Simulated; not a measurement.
# ClH8NSi2: search for a transition state

Wanted: the transition state of a four-centre ligand exchange (form Si1–Cl7, Si2–H6 and break Si1–Si2, H6–Cl7). The guess is relaxed with those distances held, a saddle search follows, and vibrations and two downhill relaxations check it.

Program: an electronic-structure code, Gaussian basis. Level of theory: PBE0-D4, def2-SVP first, then def2-TZVP. These are calculated values, not measurements.

152 further runs of the same task are left out: 152 set aside as unsound or not needed.

## Step 1: Where the work starts

The guess: 12 atoms, charge 0, spin multiplicity 1.

Atoms are counted from 1 here; the program's logs count them from 0.

Bond lengths: Si1–H3 1.460 Å, Si1–H4 1.450 Å, Si1–N5 1.700 Å, Si2–H6 1.703 Å, Si2–H8 1.463 Å, Si2–H9 1.467 Å, Si2–H10 1.467 Å, N5–H11 1.008 Å, N5–H12 1.011 Å. Angles: H3–Si1–H4 116.4°, H3–Si1–N5 107.5°, H4–Si1–N5 110.5°, H6–Si2–H8 93.5°, H6–Si2–H9 124.3°, H6–Si2–H10 118.3°, H8–Si2–H9 105.4°, H8–Si2–H10 105.7°, H9–Si2–H10 106.4°, Si1–N5–H11 121.6°, Si1–N5–H12 116.5°, H11–N5–H12 110.4°.

As a file:

```mol
ClH8NSi2
  3D, bonds by distance, orders not assigned

 12  9  0  0  0  0  0  0  0  0999 V2000
   -0.9412   -0.0584   -0.6797 Si  0  0
    0.7998   -1.2073    1.0261 Si  0  0
   -0.9765   -1.1780   -1.6164 H   0  0
   -2.1631    0.2071    0.0554 H   0  0
   -0.4565    1.3199   -1.5484 N   0  0
    0.3300    0.4296    1.0284 H   0  0
    0.2916    2.1139    1.5205 Cl  0  0
    1.5955   -1.0728    2.2468 H   0  0
   -0.1121   -2.3287    1.2776 H   0  0
    1.7360   -1.6598   -0.0089 H   0  0
    0.2267    1.2652   -2.2873 H   0  0
   -0.3303    2.1692   -1.0141 H   0  0
  1  3  8  0
  1  4  8  0
  1  5  8  0
  2  6  8  0
  2  8  8  0
  2  9  8  0
  2 10  8  0
  5 11  8  0
  5 12  8  0
M  END
```

Distances that are to change: Si1–Cl7 3.33 Å, Si2–H6 1.70 Å, Si1–Si2 2.69 Å, H6–Cl7 1.76 Å.

## Step 2: Constrained relaxation of the guess

Contents of hold/in.yaml:

```yaml
crystal:
  periodic: [false, false, false]
  atoms:
    - {symbol: Si, position_ang: [-0.941200, -0.058400, -0.679700]}
    - {symbol: Si, position_ang: [0.799800, -1.207300, 1.026100]}
    - {symbol: H, position_ang: [-0.976500, -1.178000, -1.616400]}
    - {symbol: H, position_ang: [-2.163100, 0.207100, 0.055400]}
    - {symbol: N, position_ang: [-0.456500, 1.319900, -1.548400]}
    - {symbol: H, position_ang: [0.330000, 0.429600, 1.028400]}
    - {symbol: Cl, position_ang: [0.291600, 2.113900, 1.520500]}
    - {symbol: H, position_ang: [1.595500, -1.072800, 2.246800]}
    - {symbol: H, position_ang: [-0.112100, -2.328700, 1.277600]}
    - {symbol: H, position_ang: [1.736000, -1.659800, -0.008900]}
    - {symbol: H, position_ang: [0.226700, 1.265200, -2.287300]}
    - {symbol: H, position_ang: [-0.330300, 2.169200, -1.014100]}
basis:
  gaussian: {orbitals: def2-SVP}
hamiltonian: {xc: pbe0, dispersion: d4}
relax: {f_tol: 0.04, max_steps: 150, escape_saddle: false, constraints: [{distance: [0, 6]}, {distance: [1, 5]}, {distance: [0, 1]}, {distance: [5, 6]}]}
```

The run is started by

```console
dft run in.yaml --threads 4 --pin off --events-out ev --progress --plain --max-ram 9574MiB
```

The runs that follow: A starting Hessian; Saddle search in the small basis; Saddle search in triple zeta; Vibrations at the point found; Relaxing after a step of 0.30 Å one way along the mode; Relaxing after a step of 0.30 Å the other way along the mode.

Q: Predict the outcome of this session. Wanted: imaginary mode; barrier from the start side; barrier from the end side; energy of the step; pairs that change; zero-point energy at the saddle.

The runs gave:

| quantity | value |
| --- | --- |
| imaginary mode | 753i cm⁻¹ |
| barrier from the start side | 108.5 kJ/mol |
| barrier from the end side | 214.8 kJ/mol |
| energy of the step | -106.4 kJ/mol |
| pairs that change | Si1–Cl7 formed, Si2–H6 formed, Si1–Si2 broken, H6–Cl7 broken |
| zero-point energy at the saddle | 2.056 eV |

What this shows: One imaginary mode, 753i cm⁻¹, makes this a first-order saddle. The two relaxations end on the structures that were planned. At PBE0-D4/def2-TZVP the electronic barrier is 108.5 kJ/mol, about 44 kT at 298 K, and the step runs 106.4 kJ/mol downhill. These are plain relaxations, not an intrinsic reaction coordinate.

Run times: 160 of the runs behind this (inputs of 2 to 12 atoms) took 0.15 s to 2.7 min of wall time each (median 2.4 s), on 4 threads of Arm Neoverse V1. Of these: PBE0-D4/def2-SVP (5 runs, 12 atoms), 1.1 to 72 s each; PBE0-D4/def2-TZVP relaxation (4 runs, 2 to 10 atoms), 0.5 to 14 s each; PBE0-D4/def2-TZVP vibrational analysis (7 runs, 2 to 12 atoms), 1.1 s to 2.7 min each; PBE0-D4/def2-TZVP (2 runs, 12 atoms), 58 s to 2.1 min each. The times give a sense of scale, and aren't a controlled comparison. The hosts were shared with other jobs. The program was a development build.
